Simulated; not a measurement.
**Mn2Ni: a series of runs**

A sequence of runs on Mn2Ni, in the order made. Open shells can settle in several states, so each run is read by itself.

Method: DFT PBE, scalar-relativistic, plane waves, PAW.

## Step 1: The starting structure

Symmetry: Fd-3m, No. 227, cubic system. Conventional cell: a = 6.609 Å, b = 6.609 Å, c = 6.609 Å, α = 90.00°, β = 90.00°, γ = 90.00°. Around Mn (site symmetry -3m) lie 6 Mn at 2.34 Å. Ni (site symmetry -43m) is surrounded by 12 Mn at 2.74 Å and 4 Ni at 2.86 Å.

Structure file:

```cif
data_structure
_symmetry_space_group_name_H-M 'Fd-3m:1'
_symmetry_Int_Tables_number 227
_cell_length_a 6.6093
_cell_length_b 6.6093
_cell_length_c 6.6093
_cell_angle_alpha 90.000
_cell_angle_beta 90.000
_cell_angle_gamma 90.000
_cell_volume 288.71
loop_
_atom_site_label
_atom_site_type_symbol
_atom_site_symmetry_multiplicity
_atom_site_Wyckoff_symbol
_atom_site_fract_x
_atom_site_fract_y
_atom_site_fract_z
_atom_site_occupancy
Mn1 Mn 16 c 0.12500 0.12500 0.12500 1
Ni1 Ni 8 b 0.00000 0.00000 0.50000 1
```

## Step 2: Cubic Laves (C15) type (Fd-3m, No. 227)

input.yaml reads:

```yaml
crystal:
  lattice:
    - [0.0, 3.3046549362, 3.3046549362]
    - [3.3046549362, 0.0, 3.3046549362]
    - [3.3046549362, 3.3046549362, 0.0]
  atoms:
    - { symbol: Mn, position: [0.625, 0.625, 0.625], spin: 1.19 }
    - { symbol: Mn, position: [0.125, 0.625, 0.625], spin: 1.19 }
    - { symbol: Mn, position: [0.625, 0.625, 0.125], spin: 1.19 }
    - { symbol: Mn, position: [0.625, 0.125, 0.625], spin: 1.19 }
    - { symbol: Ni, position: [0.0, 0.0, 0.0], spin: 0.56 }
    - { symbol: Ni, position: [0.25, 0.25, 0.25], spin: 0.56 }
basis:
  ecutwfc: 420
kpoints:
  mp_grid: { grid: [4, 4, 4] }
hamiltonian:
  xc: pbe
scf:
  occupations: { method: gaussian, width: 0.1 }
  lower_state_search: "off"
output:
  forces: true
  stress: true
  eigenvalues: true
  populations: true
magnetization:
  spin_polarized: true
relax:
  adjacent_minimum: "off"
  f_tol: 0.04
  max_steps: 70
  cell: { stress_tol: 0.4 }
```

Started as:

```console
$ dft run input.yaml --threads 1 --pin off --max-ram 2560MiB --backend cpu --events-out ev --progress --plain --runs-dir out
```

Output, cut to the lines that bear on the results:

```text
Warning: RAYON_NUM_THREADS=1 ignored (pool sized by the plan → 1); use --threads N
[...]
Pseudopotentials: kind: paw
Pseudopotential: Mn, paw, valence charge 15, recommended cutoff 420 eV (normal), Mn.paw
Pseudopotential: Ni, paw, valence charge 18, recommended cutoff 420 eV (normal), Ni.paw
Functional definition: PBE
[...]
Crystal: 6 atoms, lattice volume = 72.179 Å³
Basis set: ecut = 420 eV, 1411 PW (Γ), exchange–correlation on 64×64×64 points (8 copies of the dense FFT grid, shifted against one another)
Bands: 62, of which v1, the nominal top of the filled ones, is band 48 counted from 1 (47 counted from 0)
Symmetry: 48 space group operations
Space group: Fd-3m (ITA 227), of the structure as read, at distance tolerance 4.2e-5 Å
Magnetic group: BNS 227.128 (UNI 1630), of the structure as read, at distance tolerance 4.2e-5 Å
k-points: 8 of 64
[...]
Starting moments: Σ|m| = 5.88 μB on 6 of 6 sites
[...]
SCF iter   1: F=—  HF=-27273.675745 eV  |F-HF|=—  |Δ(HF+E_count)|=         —  Δρ=5.86e-2 (↑5.86e-2 ↓3.86e-2)  dr2=3.03e0  dr2_m=5.92e-1  M=4.019 μB ∫|m|=4.098 μB  β_m=0.30  ethr=3.10e-3  ⟨swp⟩=4.4  Hψ=2899  notcnv=0  defer=2
[...]
spin=Collinear: Kerker preconditioning applied to the charge; magnetization (m = ρ↑ − ρ↓) channel mixes plain (no charge-response kernel on spin).
[...]
  atom   3  Mn     0.00000000    -0.00000000     0.00000000
  atom   4  Mn    -0.00000000    -0.00000000    -0.00000000
  atom   5  Ni    -0.00000000     0.00000000     0.00000000
  atom   6  Ni     0.00000000     0.00000000    -0.00000000
[...]
--- Stress (GPa, compression-positive) ---
        0.128844       0.000000       0.000000
        0.000000       0.128844       0.000000
        0.000000       0.000000       0.128844
  P = ⅓ Tr σ = 0.1288 GPa (1.288 kbar)
--- Band table (eV; the first three rows and the last of 16) ---
[...]
--- Relaxed structure (5 steps of the walk, 4 accepted, 1 SCFs on fresh bases) ---
  F+E_penalty+E_count = -27273.32324339 eV   max|allowed force component| = 2.005e-17 eV/Å   (the final SCF, on the basis selected at the relaxed cell)
  cell:  # Å, volume = 67.2772 Å³
    - [-2.034168053757536e-34, 3.228092088042807, 3.228092088042807]
    - [3.228092088042807, -3.5946257388318112e-34, 3.228092088042807]
    - [3.228092088042807, 3.228092088042807, -1.0859511645108728e-33]
  atoms:
    - { symbol: Mn, position: [0.625, 0.625, 0.625] }
    - { symbol: Mn, position: [0.125, 0.625, 0.625] }
    - { symbol: Mn, position: [0.625, 0.625, 0.125] }
    - { symbol: Mn, position: [0.625, 0.125, 0.625] }
    - { symbol: Ni, position: [2.5330408300705944e-35, -4.791000303029451e-36, 2.8132602010364286e-36] }
    - { symbol: Ni, position: [0.24999999999999997, 0.24999999999999997, 0.24999999999999997] }
--- Löwdin populations: 6 sites ---
  site symbol       q [e]    m [muB]
     0     Mn     14.9065     0.1150
     1     Mn     14.9065     0.1150
     2     Mn     14.9065     0.1150
     3     Mn     14.9065     0.1150
     4     Ni     17.6824     0.0181
     5     Ni     17.6824     0.0181
  spilling = 0.010515 (of n_electrons = 96.000000)
```

Caution: the run may have ended on a state that is not the lowest.

It took 2.2 min on 1 thread of Arm Neoverse V1, shared host; peak memory 0.54 GiB.

## Step 3: Cubic Laves (C15) type (Fd-3m, No. 227)

input.yaml reads:

```yaml
crystal:
  lattice:
    - [0.0, 3.228092088, 3.228092088]
    - [3.228092088, 0.0, 3.228092088]
    - [3.228092088, 3.228092088, 0.0]
  atoms:
    - { symbol: Mn, position: [0.125, 0.125, 0.125] }
    - { symbol: Mn, position: [0.625, 0.125, 0.125] }
    - { symbol: Mn, position: [0.125, 0.125, 0.625] }
    - { symbol: Mn, position: [0.125, 0.625, 0.125] }
    - { symbol: Ni, position: [0.5, 0.5, 0.5] }
    - { symbol: Ni, position: [0.75, 0.75, 0.75] }
basis:
  ecutwfc: 420
kpoints:
  mp_grid: { grid: [6, 6, 6] }
hamiltonian:
  xc: pbe
scf:
  occupations: { method: gaussian, width: 0.1 }
  lower_state_search: "off"
output:
  forces: true
  stress: true
  eigenvalues: true
  populations: true
magnetization:
  spin_polarized: true
relax:
  adjacent_minimum: "off"
  f_tol: 0.04
  max_steps: 70
  cell: { stress_tol: 0.4 }
```

Started as:

```console
$ dft run input.yaml --threads 1 --pin off --max-ram 2560MiB --backend cpu --events-out ev --progress --plain --runs-dir out
```

Output, cut to the lines that bear on the results:

```text
Warning: RAYON_NUM_THREADS=1 ignored (pool sized by the plan → 1); use --threads N
band count auto-derived: 66 (N_el = 96.0; filled up to band 48; 58 by the electrons, moments and atoms)
[...]
[... 4 set-up lines as earlier in the session ...]
[...]
Crystal: 6 atoms, lattice volume = 67.277 Å³
Basis set: ecut = 420 eV, 1363 PW (Γ), exchange–correlation on 64×64×64 points (8 copies of the dense FFT grid, shifted against one another)
Bands: 66, of which v1, the nominal top of the filled ones, is band 48 counted from 1 (47 counted from 0)
[... 1 set-up line as earlier in the session ...]
Space group: Fd-3m (ITA 227), of the structure as read, at distance tolerance 4.1e-5 Å
k-points: 16 of 216
[...]
  cell:  # Å, volume = 67.2772 Å³
    - [0.0, 3.228092088, 3.228092088]
    - [3.228092088, 0.0, 3.228092088]
    - [3.228092088, 3.228092088, 0.0]
  atoms:
    - { symbol: Mn, position: [0.12499999999999999, 0.12499999999999999, 0.12499999999999999] }
    - { symbol: Mn, position: [0.6249999999999999, 0.125, 0.125] }
    - { symbol: Mn, position: [0.12499999999999999, 0.12499999999999999, 0.6249999999999999] }
    - { symbol: Mn, position: [0.125, 0.6249999999999999, 0.125] }
    - { symbol: Ni, position: [0.49999999999999994, 0.49999999999999994, 0.49999999999999994] }
    - { symbol: Ni, position: [0.7499999999999999, 0.7499999999999999, 0.7499999999999999] }
--- Löwdin populations: 6 sites ---
  site symbol       q [e]    m [muB]
     0     Mn     14.9088     0.0000
     1     Mn     14.9088     0.0000
     2     Mn     14.9088     0.0000
     3     Mn     14.9088     0.0000
     4     Ni     17.6789     0.0000
     5     Ni     17.6789     0.0000
  spilling = 0.010489 (of n_electrons = 96.000000)
```

Caution: the run may have ended on a state that is not the lowest.

It took 54 s on 1 thread of Arm Neoverse V1, shared host; peak memory 0.44 GiB.

## Step 4: Fluorite type (Fm-3m, No. 225)

input.yaml reads:

```yaml
crystal:
  lattice:
    - [0.0, 2.838887348, 2.838887348]
    - [2.838887348, 0.0, 2.838887348]
    - [2.838887348, 2.838887348, 0.0]
  atoms:
    - { symbol: Mn, position: [0.25, 0.25, 0.25], spin: 3.81 }
    - { symbol: Mn, position: [0.75, 0.75, 0.75], spin: 3.81 }
    - { symbol: Ni, position: [0.0, 0.0, 0.0], spin: 0.76 }
basis:
  ecutwfc: 420
kpoints:
  mp_grid: { grid: [14, 14, 14] }
hamiltonian:
  xc: pbe
scf:
  occupations: { method: gaussian, width: 0.1 }
output:
  forces: true
  stress: true
  eigenvalues: true
  populations: true
magnetization:
  spin_polarized: true
relax:
  adjacent_minimum: "off"
  f_tol: 0.01
  max_steps: 80
  cell: { stress_tol: 0.05 }
```

Started as:

```console
$ dft run input.yaml --threads 1 --pin off --max-ram 2560MiB --backend cpu --events-out ev --progress --plain --runs-dir out
```

Output, cut to the lines that bear on the results:

```text
Warning: RAYON_NUM_THREADS=1 ignored (pool sized by the plan → 1); use --threads N
[...]
[... 4 set-up lines as earlier in the session ...]
[...]
Crystal: 3 atoms, lattice volume = 45.759 Å³
Basis set: ecut = 420 eV, 893 PW (Γ), exchange–correlation on 54×54×54 points (8 copies of the dense FFT grid, shifted against one another)
Bands: 34, of which v1, the nominal top of the filled ones, is band 24 counted from 1 (23 counted from 0)
[... 1 set-up line as earlier in the session ...]
Space group: Fm-3m (ITA 225), of the structure as read, at distance tolerance 3.6e-5 Å
Magnetic group: BNS 225.116 (UNI 1618), of the structure as read, at distance tolerance 3.6e-5 Å
k-points: 104 of 2744
[...]
Starting moments: Σ|m| = 8.38 μB on 3 of 3 sites
[...]
WARN: an SCF from ferrimagnetic starting moments (-3.81, 3.81, 0.76 Bohr magnetons, atom by atom) was not made, by what the run has read of turns of its moments that order reads lower: the deck asks for what bars it, or types moments that do (magnetization.spin_polarized, in the input [...]
--- Stress (GPa, compression-positive) ---
        0.021299       0.000000      -0.000000
       -0.000000       0.021299      -0.000000
        0.000000      -0.000000       0.021299
  P = ⅓ Tr σ = 0.0213 GPa (0.213 kbar)
--- Band table (eV; the first three rows and the last of 208) ---
[...]
--- Relaxed structure (2 steps of the walk, 2 accepted, 1 SCFs on fresh bases) ---
  F+E_penalty+E_count = -13635.94542611 eV   max|allowed force component| = 1.241e-16 eV/Å   (the final SCF, on the basis selected at the relaxed cell)
  cell:  # Å, volume = 45.7741 Å³
    - [1.751534136307859e-35, 2.8392031886343227, 2.8392031886343227]
    - [2.8392031886343227, 7.961518801399361e-36, 2.8392031886343227]
    - [2.8392031886343227, 2.8392031886343227, -1.2738430082238974e-35]
  atoms:
    - { symbol: Mn, position: [0.25, 0.25, 0.25] }
    - { symbol: Mn, position: [0.7500000000000001, 0.7500000000000001, 0.7500000000000001] }
    - { symbol: Ni, position: [-2.8384868427580187e-35, 2.8973766112799694e-35, 2.756041166827288e-35] }
--- Löwdin populations: 3 sites ---
  site symbol       q [e]    m [muB]
     0     Mn     14.7448     3.7403
     1     Mn     14.7448     3.7403
     2     Ni     17.9457     0.5690
  spilling = 0.011764 (of n_electrons = 48.000000)
```

Caution: the run may have ended on a state that is not the lowest.

It took 82 s on 1 thread of Arm Neoverse V1, shared host; peak memory 0.53 GiB.

## Step 5: Results

| step | level | volume (Å³/atom) | pressure (GPa) | gap on the mesh (eV) | largest spin moment (μB) | time |
| --- | --- | --- | --- | --- | --- | --- |
| 2 | PBE, scalar-relativistic | 11.213 | 0.1 | metal | 0.11 | 2.2 min |
| 3 | PBE, scalar-relativistic | 11.213 | 0.3 | metal | 0.00 | 54 s |
| 4 | PBE, scalar-relativistic | 15.258 | 0.0 | metal | 3.46 | 82 s |

A relaxation can end in another state than it starts from.

Each row holds for the state that its run reached, which need not be the ground state, so the rows aren't joined into a trend here.
